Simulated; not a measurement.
**interstitial H in Mg: molecular dynamics**

Purpose: to see whether the interstitial stays in its void or moves on. The start is relaxed first. Runs: 270 steps of 0.5 fs under a Nosé-Hoover thermostat at 1500 K; 300 steps of 0.5 fs under a Nosé-Hoover thermostat at 2100 K. The host cell (hcp) has 12 atoms; the extra atom is the last.

Method: DFT PBE, plane waves, PAW, scalar-relativistic, no spin polarisation.

### 1 The system as given

The cell holds 13 atoms (HMg12): a = 6.420 Å, b = 9.630 Å, c = 5.213 Å, α = 90.00°, β = 90.00°, γ = 120.00°.

Structure file:

```
Mg H
1.0
     6.42000    0.00000    0.00000
    -4.81500    8.33982    0.00000
     0.00000    0.00000    5.21304
Mg H
12 1
Direct
  0.00000 0.00000 0.00000
  0.16667 0.22222 0.50000
  0.00000 0.33333 0.00000
  0.16667 0.55556 0.50000
  0.00000 0.66667 0.00000
  0.16667 0.88889 0.50000
  0.50000 0.00000 0.00000
  0.66667 0.22222 0.50000
  0.50000 0.33333 0.00000
  0.66667 0.55556 0.50000
  0.50000 0.66667 0.00000
  0.66667 0.88889 0.50000
  0.33928 0.11348 0.25474
```

### 2 Relaxing the start

File input.yaml:

```yaml
accuracy: low
crystal:
  lattice:
    - [6.42, 0.0, 0.0]
    - [-4.815, 8.339825, 0.0]
    - [0.0, 0.0, 5.21304]
  atoms:
    - { symbol: Mg, position: [0.0, 0.0, 0.0] }
    - { symbol: Mg, position: [0.1666667, 0.2222222, 0.5] }
    - { symbol: Mg, position: [0.0, 0.3333333, 0.0] }
    - { symbol: Mg, position: [0.1666667, 0.5555556, 0.5] }
    - { symbol: Mg, position: [0.0, 0.6666667, 0.0] }
    - { symbol: Mg, position: [0.1666667, 0.8888889, 0.5] }
    - { symbol: Mg, position: [0.5, 0.0, 0.0] }
    - { symbol: Mg, position: [0.6666667, 0.2222222, 0.5] }
    - { symbol: Mg, position: [0.5, 0.3333333, 0.0] }
    - { symbol: Mg, position: [0.6666667, 0.5555556, 0.5] }
    - { symbol: Mg, position: [0.5, 0.6666667, 0.0] }
    - { symbol: Mg, position: [0.6666667, 0.8888889, 0.5] }
    - { symbol: H, position: [0.3392843, 0.113475, 0.2547381] }
basis:
  ecutwfc: 420.0
kpoints:
  mp_grid: { grid: [3, 2, 3] }
hamiltonian:
  xc: pbe
scf:
  occupations: { method: fermi_dirac, width: 0.1 }
  lower_state_search: "off"
relax:
  f_tol: 0.08
  max_steps: 25
  adjacent_minimum: "off"
output:
  write_density: true
  write_potential: true
  elf: true
  volumetric_format: npy
```

Started as:

```sh
> dft run input.yaml --threads 2 --pin off --max-ram 5120MiB --backend cpu --events-out ev --progress --plain --runs-dir out
```

The program printed (excerpt; [...] marks lines left out):

```text
Warning: RAYON_NUM_THREADS=2 ignored (pool sized by the plan → 2); use --threads N
[...]
Pseudopotentials: kind: paw
Pseudopotential: Mg, paw, valence charge 10, recommended cutoff 420 eV (normal), Mg.paw
Pseudopotential: H, paw, valence charge 1, recommended cutoff 420 eV (normal), H.paw
Functional definition: PBE
[...]
Crystal: 13 atoms, lattice volume = 279.115 Å³
Basis set: ecut = 420 eV, 5487 PW (Γ), exchange–correlation on 90×144×72 points (8 copies of the dense FFT grid, shifted against one another)
Bands: 74, of which v1, the nominal top of the filled ones, is band 61 counted from 1 (60 counted from 0)
Symmetry: 1 space group operations
Space group: P1 (ITA 1), of the structure as read, at distance tolerance 6.5e-5 Å
k-points: 10 of 18 (time reversal used)
[...]
SCF iter   1: F=—  HF=-23100.876618 eV  |F-HF|=—  |Δ(HF+E_count)|=         —  Δρ=1.21e-3  dr2=1.20e-2  ethr=1.77e-3  ⟨swp⟩=10.4  Hψ=3625  notcnv=0
[...]
relax step   1: F+E_penalty+E_count = -23100.87518690 eV  Δ(F+E_penalty+E_count) = +0.000e0 eV  max|allowed force component| = 5.136e-2 eV/Å  Δτ_max = 0.0000 Å  (6 SCF iters, dr2 threshold 1.00e-4 eV, accepted)
[...]
relax step   2: F+E_penalty+E_count = -23100.87518734 eV  Δ(F+E_penalty+E_count) = -4.397e-7 eV  max|allowed force component| = 5.155e-2 eV/Å  Δτ_max = 0.0000 Å  (3 SCF iters, accepted)
NSCF: frozen V_eff on 10 k-points
[...]
SCF converged after 3 iterations
Free energy (F): -23100.875187 eV
[...]
Fermi energy:    5.578496 eV
[...]
--- Forces (eV/Å), atoms counted from 1 ---
  atom   1  Mg     0.03456734     0.00542516    -0.02518723
  atom   2  Mg     0.03539848    -0.00107953     0.03718936
  atom   3  Mg     0.01596494     0.01898322     0.01200216
  atom   4  Mg     0.02208371    -0.01095876     0.01145115
  atom   5  Mg     0.02022471     0.01985750     0.03701839
  atom   6  Mg     0.01211171     0.05155377     0.01996013
  atom   7  Mg    -0.03097812     0.00064203    -0.03737147
  atom   8  Mg    -0.03672203    -0.00564802     0.03103645
[...]
--- Band table (eV; the first three rows and the last of 10) ---
[...]
--- Relaxed structure (2 steps of the walk, 2 accepted, 0 SCFs on fresh bases) ---
  F+E_penalty+E_count = -23100.87518734 eV   max|allowed force component| = 5.155e-2 eV/Å
  atoms:
    - { symbol: Mg, position: [0.0, 0.0, 0.0] }
    - { symbol: Mg, position: [0.16666669999999997, 0.2222222, 0.4999999999999999] }
    - { symbol: Mg, position: [2.7755575615628914e-17, 0.3333333, 0.0] }
    - { symbol: Mg, position: [0.16666670000000006, 0.5555556, 0.4999999999999999] }
    - { symbol: Mg, position: [0.0, 0.6666667, 0.0] }
    - { symbol: Mg, position: [0.1666667, 0.8888889, 0.4999999999999999] }
    - { symbol: Mg, position: [0.49999999999999994, 0.0, 0.0] }
    - { symbol: Mg, position: [0.6666666999999998, 0.2222222, 0.4999999999999999] }
    - { symbol: Mg, position: [0.5, 0.3333333, 0.0] }
    - { symbol: Mg, position: [0.6666667, 0.5555556, 0.4999999999999999] }
    - { symbol: Mg, position: [0.49999999999999994, 0.6666667, 0.0] }
    - { symbol: Mg, position: [0.6666666999999998, 0.8888889, 0.4999999999999999] }
    - { symbol: H, position: [0.3392842999999999, 0.11347499999999999, 0.25473809999999997] }
```

Run time: 14 s. Hardware: 2 threads of Arm Neoverse V2, shared host; peak memory 0.63 GiB.

Relaxation path:

```csv
step,energy from step 1 (eV/cell),largest force component (eV/Å)
1,0.0000,0.0514
2,0.0000,0.0516
```

Step 1 is the start. Step 2 solves the same geometry again.

### 3 Run 1

270 steps of 0.5 fs under a Nosé-Hoover thermostat at 1500 K, from the relaxed start.

Changes to input.yaml since step 2:

```diff
@@ -29,10 +29,9 @@
   lower_state_search: "off"
-relax:
-  f_tol: 0.08
-  max_steps: 25
-  adjacent_minimum: "off"
-output:
-  write_density: true
-  write_potential: true
-  elf: true
-  volumetric_format: npy
+md:
+  timestep: 0.5
+  n_steps: 270
+  ensemble: nvt_nose_hoover
+  temperature: 1500.0
+  initial_velocities: maxwell_boltzmann
+  seed: 64378
+  nose_hoover: { tau: 100.0, chain_length: 5 }
```

Started as:

```sh
> dft run input.yaml --threads 2 --pin off --max-ram 5120MiB --backend cpu --events-out ev --progress --plain --runs-dir out
```

The program printed (excerpt; [...] marks lines left out):

```text
Warning: md: disabling space-group detection — thermal motion breaks the input geometry's symmetry, so no spatial operation reduces the k-mesh or symmetrises the density; time reversal is kept, so that k and −k are solved as one point where they differ and the mesh holds both, and exact [...]
Warning: RAYON_NUM_THREADS=2 ignored (pool sized by the plan → 2); use --threads N
[...]
Pseudopotentials: kind: paw
Pseudopotential: Mg, paw, valence charge 10, recommended cutoff 420 eV (normal), Mg.paw
Pseudopotential: H, paw, valence charge 1, recommended cutoff 420 eV (normal), H.paw
Functional definition: PBE
[...]
Crystal: 13 atoms, lattice volume = 279.115 Å³
Basis set: ecut = 420 eV, 5487 PW (Γ), exchange–correlation on 90×144×72 points (8 copies of the dense FFT grid, shifted against one another)
Bands: 74, of which v1, the nominal top of the filled ones, is band 61 counted from 1 (60 counted from 0)
Symmetry: 1 space group operations
k-points: 10 of 18 (time reversal used)
[...]
SCF iter   1: F=—  HF=-23100.876618 eV  |F-HF|=—  |Δ(HF+E_count)|=         —  Δρ=1.21e-3  dr2=1.20e-2  ethr=1.77e-3  ⟨swp⟩=10.4  Hψ=3625  notcnv=0
[...]
md step     0: t =     0.00 fs  T =  1500.0 K  F+E_penalty+E_count = -23100.87518734 eV  E_kin = 2.326680 eV  conserved = -23098.54850736 eV  (7 SCF iters)
[...]
md step    10: t =     5.00 fs  T =  1436.4 K  F+E_penalty+E_count = -23100.77659850 eV  E_kin = 2.228106 eV  conserved = -23098.54853308 eV  (6 SCF iters)
[...]
md step    20: t =    10.00 fs  T =  1245.8 K  F+E_penalty+E_count = -23100.48020626 eV  E_kin = 1.932312 eV  conserved = -23098.54848127 eV  (6 SCF iters)
[...]
md step    30: t =    15.00 fs  T =   995.4 K  F+E_penalty+E_count = -23100.08982438 eV  E_kin = 1.544000 eV  conserved = -23098.54834262 eV  (5 SCF iters)
[...]
md step    40: t =    20.00 fs  T =   801.5 K  F+E_penalty+E_count = -23099.78528764 eV  E_kin = 1.243268 eV  conserved = -23098.54838134 eV  (5 SCF iters)
md step    41: t =    20.50 fs  T =   785.6 K  F+E_penalty+E_count = -23099.76011892 eV  E_kin = 1.218580 eV  conserved = -23098.54839443 eV  (3 SCF iters)
md step    42: t =    21.00 fs  T =   769.9 K  F+E_penalty+E_count = -23099.73529090 eV  E_kin = 1.194252 eV  conserved = -23098.54840796 eV  (3 SCF iters)
```

### 4 The log goes on: dynamics from the start

The log, continued (excerpt; [...] marks lines left out):

```text
md step    43: t =    21.50 fs  T =   754.3 K  F+E_penalty+E_count = -23099.71059480 eV  E_kin = 1.170075 eV  conserved = -23098.54842152 eV  (3 SCF iters)
[...]
md step    62: t =    31.00 fs  T =   397.9 K  F+E_penalty+E_count = -23099.14534819 eV  E_kin = 0.617190 eV  conserved = -23098.54828625 eV  (3 SCF iters)
[...]
md step    81: t =    40.50 fs  T =   271.1 K  F+E_penalty+E_count = -23098.93589292 eV  E_kin = 0.420570 eV  conserved = -23098.54843456 eV  (3 SCF iters)
[...]
md step   100: t =    50.00 fs  T =   307.3 K  F+E_penalty+E_count = -23098.97429644 eV  E_kin = 0.476683 eV  conserved = -23098.54827415 eV  (5 SCF iters)
[...]
md step   268: t =   134.00 fs  T =   919.3 K  F+E_penalty+E_count = -23099.11630688 eV  E_kin = 1.425965 eV  conserved = -23098.54839344 eV  (3 SCF iters)
[...]
md step   270: t =   135.00 fs  T =   931.5 K  F+E_penalty+E_count = -23099.12847232 eV  E_kin = 1.444799 eV  conserved = -23098.54835951 eV  (6 SCF iters)
SCF converged after 6 iterations
Free energy (F): -23099.128472 eV
[...]
E sigma→0 (E₀):  -23099.015690 eV
Entropy (-TS):   -0.225564 eV (-17.351 meV/atom)
Fermi energy:    5.560754 eV
[...]
--- Forces (eV/Å), atoms counted from 1 ---
  atom   1  Mg     0.04734822     0.42877866    -0.60847826
  atom   2  Mg     0.24945224    -0.70784643     0.27664103
  atom   3  Mg     0.19395705    -1.10685508    -0.40912054
  atom   4  Mg     0.68371867     0.47596767     0.79814965
  atom   5  Mg    -0.39467937     1.35609545    -0.36307990
  atom   6  Mg    -1.01258927    -1.33811457     0.31253289
  atom   7  Mg    -0.31915252     0.53103053     0.32772698
  atom   8  Mg     0.31618756     1.12599194    -0.32465907
[...]
--- MD trajectory: 270 steps, t = 0.0 → 135.0 fs ---
  final state: T = 931.5 K   F+E_penalty+E_count = -23099.12847232 eV   E_kin = 1.444799 eV
  conserved energy: peak-to-peak 5.090e-4 eV (3.915e-5 eV/atom) over 135.0 fs
```

Wall time 19 min (2 threads of Arm Neoverse V2, shared host); peak memory 0.74 GiB.

### 5 What the atoms did

The trajectory, every 11 steps (energies from step 0); msd is the mean square displacement from the start, the centre of mass held:

```csv
time (fs),T (K),potential energy change (meV/atom),conserved energy change (meV/atom),msd H (Å²),msd Mg (Å²)
0.0,1500,0.0,0.00,0.000,0.000
5.5,1423,9.2,0.00,0.138,0.004
11.0,1196,36.3,0.00,0.463,0.016
16.5,929,68.4,0.01,0.698,0.033
22.0,739,91.5,0.01,0.684,0.053
27.5,539,115.9,0.01,0.613,0.074
33.0,338,140.4,0.02,0.560,0.091
38.5,279,148.0,0.01,0.409,0.104
44.0,251,152.1,0.01,0.302,0.112
49.5,293,147.9,0.02,0.216,0.113
55.0,495,125.3,0.00,0.061,0.109
60.5,663,107.7,0.01,0.050,0.101
66.0,784,96.7,0.00,0.213,0.091
71.5,886,88.7,0.02,0.336,0.081
77.0,1132,64.5,-0.01,0.247,0.072
82.5,1226,59.5,0.00,0.282,0.065
88.0,1207,67.9,0.01,0.450,0.062
93.5,1169,78.1,0.00,0.587,0.063
99.0,1065,95.6,0.03,0.604,0.067
104.5,1095,96.6,0.00,0.318,0.073
110.0,1046,106.8,0.02,0.071,0.081
115.5,977,118.7,0.02,0.048,0.088
121.0,891,132.4,0.01,0.268,0.094
126.5,778,148.5,0.03,0.496,0.098
132.0,886,138.3,0.01,0.358,0.100
135.0,931,134.4,0.01,0.256,0.101
```

time (fs), T (K) and a bar:
```
      0.0       1500 ##############################
      6.0       1408 ############################
     11.5       1171 ######################
     17.5        889 ###############
     23.5        690 ###########
     29.5        455 #####
     35.0        303 #
     41.0        269 
     47.0        248 
     53.0        417 ####
     58.5        610 #########
     64.5        756 ############
     70.5        856 ###############
     76.5       1113 #####################
     82.0       1225 #######################
     88.0       1207 #######################
     94.0       1159 ######################
    100.0       1066 ####################
    105.5       1093 ####################
    111.5       1026 ###################
    117.5        953 #################
    123.5        824 ##############
    129.0        813 ##############
    135.0        931 ################
```

Pair distribution over the second half of the run:

```csv
r (Å),g Mg–H
0.68,0.00
0.84,0.00
1.00,0.00
1.16,0.00
1.32,0.00
1.48,0.00
1.64,0.43
1.80,1.68
1.96,1.85
2.12,2.90
2.28,2.46
2.44,1.28
```

First peaks of g(r) (not always the tallest), and, where a minimum follows, the mean number of second-named atoms round a first-named one up to the next minimum:

```csv
pair,peak (Å),height,minimum (Å),neighbours
Mg–H,2.20,3.1,-,-
```

### 6 Snapshots as a file

Extended XYZ, with forces in eV/Å:

```xyz
13
Lattice="6.420 0.000 0.000 -4.815 8.340 0.000 0.000 0.000 5.213" Properties=species:S:1:pos:R:3:forces:R:3 pbc="T T T" time_fs=17.0 T=908 dE=0.9216
Mg   -0.005    0.175   -0.153   -0.280   -0.680   -0.421
Mg   -0.018    1.747    2.513   -0.233    0.649    0.759
Mg   -1.627    2.647    0.104   -0.034    0.630   -0.517
Mg   -1.552    4.696    2.621   -0.204   -0.210    0.149
Mg   -3.271    5.824    0.036    0.208   -0.626   -0.283
Mg   -3.370    7.251    2.583    0.521    0.697    0.161
Mg    3.277    0.047    0.175   -0.123   -0.290   -0.538
Mg    3.267    1.897    2.494   -0.071   -0.066    0.844
Mg    1.611    2.767    0.208    0.083    0.023   -0.761
Mg    1.542    4.691    2.482    0.244   -0.377    0.537
Mg    0.068    5.376    0.031   -0.284    0.405   -0.318
Mg    0.111    7.370    2.545   -0.554    0.005    0.193
H     0.831    0.691    1.333    0.726   -0.160    0.194
13
Lattice="6.420 0.000 0.000 -4.815 8.340 0.000 0.000 0.000 5.213" Properties=species:S:1:pos:R:3:forces:R:3 pbc="T T T" time_fs=34.0 T=318 dE=1.8584
Mg   -0.025    0.285   -0.323    0.253   -0.779    0.692
Mg   -0.050    1.698    2.482    0.220    0.368    0.101
Mg   -1.651    2.583    0.152    0.124    0.908   -0.708
Mg   -1.522    4.737    2.650   -0.343   -0.277    0.088
Mg   -3.311    6.020    0.042    0.191   -0.996   -0.380
Mg   -3.472    7.160    2.582    0.908    0.586    0.614
Mg    3.328    0.063    0.291   -0.406   -0.375   -0.715
Mg    3.315    1.934    2.476   -0.212   -0.127    1.341
Mg    1.627    2.756    0.332    0.117   -0.028   -1.170
Mg    1.505    4.707    2.417    0.372   -0.568    0.865
Mg    0.105    5.237    0.027   -0.465    0.682   -0.506
Mg    0.162    7.327    2.504   -0.777    0.088    0.220
H     1.354    0.280    1.463    0.018    0.518   -0.443
13
Lattice="6.420 0.000 0.000 -4.815 8.340 0.000 0.000 0.000 5.213" Properties=species:S:1:pos:R:3:forces:R:3 pbc="T T T" time_fs=50.5 T=323 dE=1.8772
Mg   -0.023    0.310   -0.422    0.190   -0.675    1.021
Mg   -0.064    1.696    2.468    0.170    0.525   -0.176
Mg   -1.663    2.615    0.126    0.126    0.735   -0.433
Mg   -1.528    4.747    2.688   -0.380   -0.295   -0.103
Mg   -3.329    6.105    0.010    0.092   -1.201   -0.019
Mg   -3.475    7.155    2.625    0.888    0.995   -0.144
Mg    3.348    0.039    0.323    0.226   -0.292   -0.996
Mg    3.338    1.956    2.597   -0.354   -0.234    0.834
Mg    1.656    2.739    0.332    0.188   -0.242   -0.975
Mg    1.509    4.663    2.443    0.354   -0.451    0.658
Mg    0.093    5.172   -0.029   -0.337    0.738   -0.218
Mg    0.131    7.295    2.487   -0.504    0.094    0.194
H     1.815    0.616    1.116   -0.658    0.304    0.357
13
Lattice="6.420 0.000 0.000 -4.815 8.340 0.000 0.000 0.000 5.213" Properties=species:S:1:pos:R:3:forces:R:3 pbc="T T T" time_fs=67.5 T=806 dE=1.2361
Mg    0.000    0.262   -0.415   -0.029   -0.302    0.941
Mg   -0.059    1.752    2.435   -0.440    0.557    0.389
Mg   -1.664    2.733    0.050    0.004    0.302    0.106
Mg   -1.579    4.723    2.717   -0.305   -0.295   -0.342
Mg   -3.337    6.061   -0.027    0.118   -1.113    0.321
Mg   -3.378    7.260    2.657    0.530    0.591   -0.454
Mg    3.367   -0.009    0.259   -0.205    0.144   -0.470
Mg    3.324    1.952    2.820   -0.336   -0.358   -0.136
Mg    1.707    2.708    0.217    0.120    0.320   -0.646
Mg    1.553    4.567    2.545    0.236    0.029    0.164
Mg    0.042    5.186   -0.111   -0.069    0.644    0.346
Mg    0.040    7.270    2.492   -0.079    0.070    0.194
H     1.241    1.281    1.324    0.454   -0.591   -0.412
13
Lattice="6.420 0.000 0.000 -4.815 8.340 0.000 0.000 0.000 5.213" Properties=species:S:1:pos:R:3:forces:R:3 pbc="T T T" time_fs=84.5 T=1221 dE=0.8102
Mg    0.023    0.173   -0.300   -0.403   -0.252    0.141
Mg   -0.077    1.867    2.425    0.140   -0.009    0.014
Mg   -1.659    2.895   -0.019    0.174   -0.130    0.526
Mg   -1.667    4.665    2.708   -0.084   -0.066   -0.512
Mg   -3.331    5.885   -0.033    0.146   -0.718    0.275
Mg   -3.213    7.442    2.644    0.058    0.121   -0.309
Mg    3.360   -0.045    0.135   -0.267    0.157   -0.058
Mg    3.271    1.905    3.042   -0.006   -0.478   -1.210
Mg    1.768    2.703    0.028   -0.476    0.134    0.502
Mg    1.626    4.464    2.673   -0.034    0.300   -0.366
Mg   -0.021    5.278   -0.162    0.147    0.589    0.550
Mg   -0.067    7.252    2.518    0.295    0.081    0.078
H     1.342    0.813    0.839    0.309    0.272    0.369
13
Lattice="6.420 0.000 0.000 -4.815 8.340 0.000 0.000 0.000 5.213" Properties=species:S:1:pos:R:3:forces:R:3 pbc="T T T" time_fs=101.0 T=1073 dE=1.2522
Mg    0.018    0.060   -0.146    0.051    0.014    0.093
Mg   -0.095    1.995    2.431    0.028   -0.274    0.206
Mg   -1.637    3.047   -0.038    0.237   -0.613    0.404
Mg   -1.767    4.597    2.644    0.254    0.222   -0.371
Mg   -3.309    5.623   -0.007    0.067    0.028    0.219
Mg   -3.038    7.644    2.594   -0.636   -0.385   -0.225
Mg    3.338   -0.072   -0.004    0.503   -0.377    0.107
Mg    3.218    1.807    3.139    0.600   -0.133   -1.853
Mg    1.780    2.716   -0.114   -0.884    0.081    1.387
Mg    1.697    4.393    2.767   -0.357    0.586   -0.715
Mg   -0.071    5.438   -0.156    0.241    0.340    0.425
Mg   -0.145    7.243    2.554    0.662    0.114   -0.107
H     1.872    0.622    0.728   -0.762    0.396    0.431
13
Lattice="6.420 0.000 0.000 -4.815 8.340 0.000 0.000 0.000 5.213" Properties=species:S:1:pos:R:3:forces:R:3 pbc="T T T" time_fs=118.0 T=946 dE=1.6118
Mg    0.010   -0.063    0.028    0.096    0.154   -0.208
Mg   -0.109    2.100    2.458    0.062   -0.542    0.278
Mg   -1.585    3.141   -0.014    0.221   -1.106   -0.064
Mg   -1.846    4.548    2.536    0.551    0.384    0.204
Mg   -3.280    5.347    0.045   -0.191    1.054    0.081
Mg   -2.921    7.816    2.515   -1.330   -1.137   -0.102
Mg    3.337   -0.124   -0.124   -0.154    0.020    0.752
Mg    3.224    1.694    3.044    0.718    0.983   -1.203
Mg    1.699    2.736   -0.122   -0.537   -0.240    0.983
Mg    1.735    4.382    2.790   -0.554    0.705   -0.643
Mg   -0.098    5.647   -0.100    0.296   -0.345    0.232
Mg   -0.155    7.247    2.580    0.783    0.121   -0.244
H     1.375    1.166    1.405    0.040   -0.049   -0.065
13
Lattice="6.420 0.000 0.000 -4.815 8.340 0.000 0.000 0.000 5.213" Properties=species:S:1:pos:R:3:forces:R:3 pbc="T T T" time_fs=135.0 T=931 dE=1.7467
Mg    0.012   -0.172    0.184    0.047    0.429   -0.609
Mg   -0.138    2.161    2.533    0.249   -0.708    0.277
Mg   -1.505    3.115    0.004    0.194   -1.107   -0.409
Mg   -1.867    4.541    2.447    0.684    0.476    0.798
Mg   -3.271    5.172    0.106   -0.395    1.356   -0.363
Mg   -2.947    7.870    2.422   -1.013   -1.338    0.312
Mg    3.315   -0.171   -0.169   -0.319    0.531    0.328
Mg    3.311    1.681    2.804    0.316    1.126   -0.325
Mg    1.552    2.730   -0.017    0.040   -0.381    0.195
Mg    1.712    4.450    2.742   -0.568    0.540   -0.179
Mg   -0.092    5.823   -0.015    0.220   -1.243   -0.013
Mg   -0.078    7.265    2.583    0.482    0.187    0.013
H     1.539    1.317    1.660    0.062    0.131   -0.026
```

On run 1: Against a set 1500 K the second half averages 1025 K with a spread of 140 K (in equilibrium 13 atoms would scatter by about 354 K, over a far longer run); 100 meV/atom has gone into potential energy, and a thermostat that acts over some 100 fs has not made it up in 135 fs. The conserved energy strays from its start by at most 0.03 meV/atom, under 0.1 % of the mean kinetic energy, which is good for a step of 0.5 fs. The farthest move is 0.85 Å against a mean nearest distance of 2.3 Å: a large displacement, and the run is too short to tell whether atoms leave their places. The interstitial H13 strays up to 0.85 Å from where this run began and ends 0.51 Å from it (the host's drift taken out), so it has kept its site.

(Part 1 of 2 ends here.)
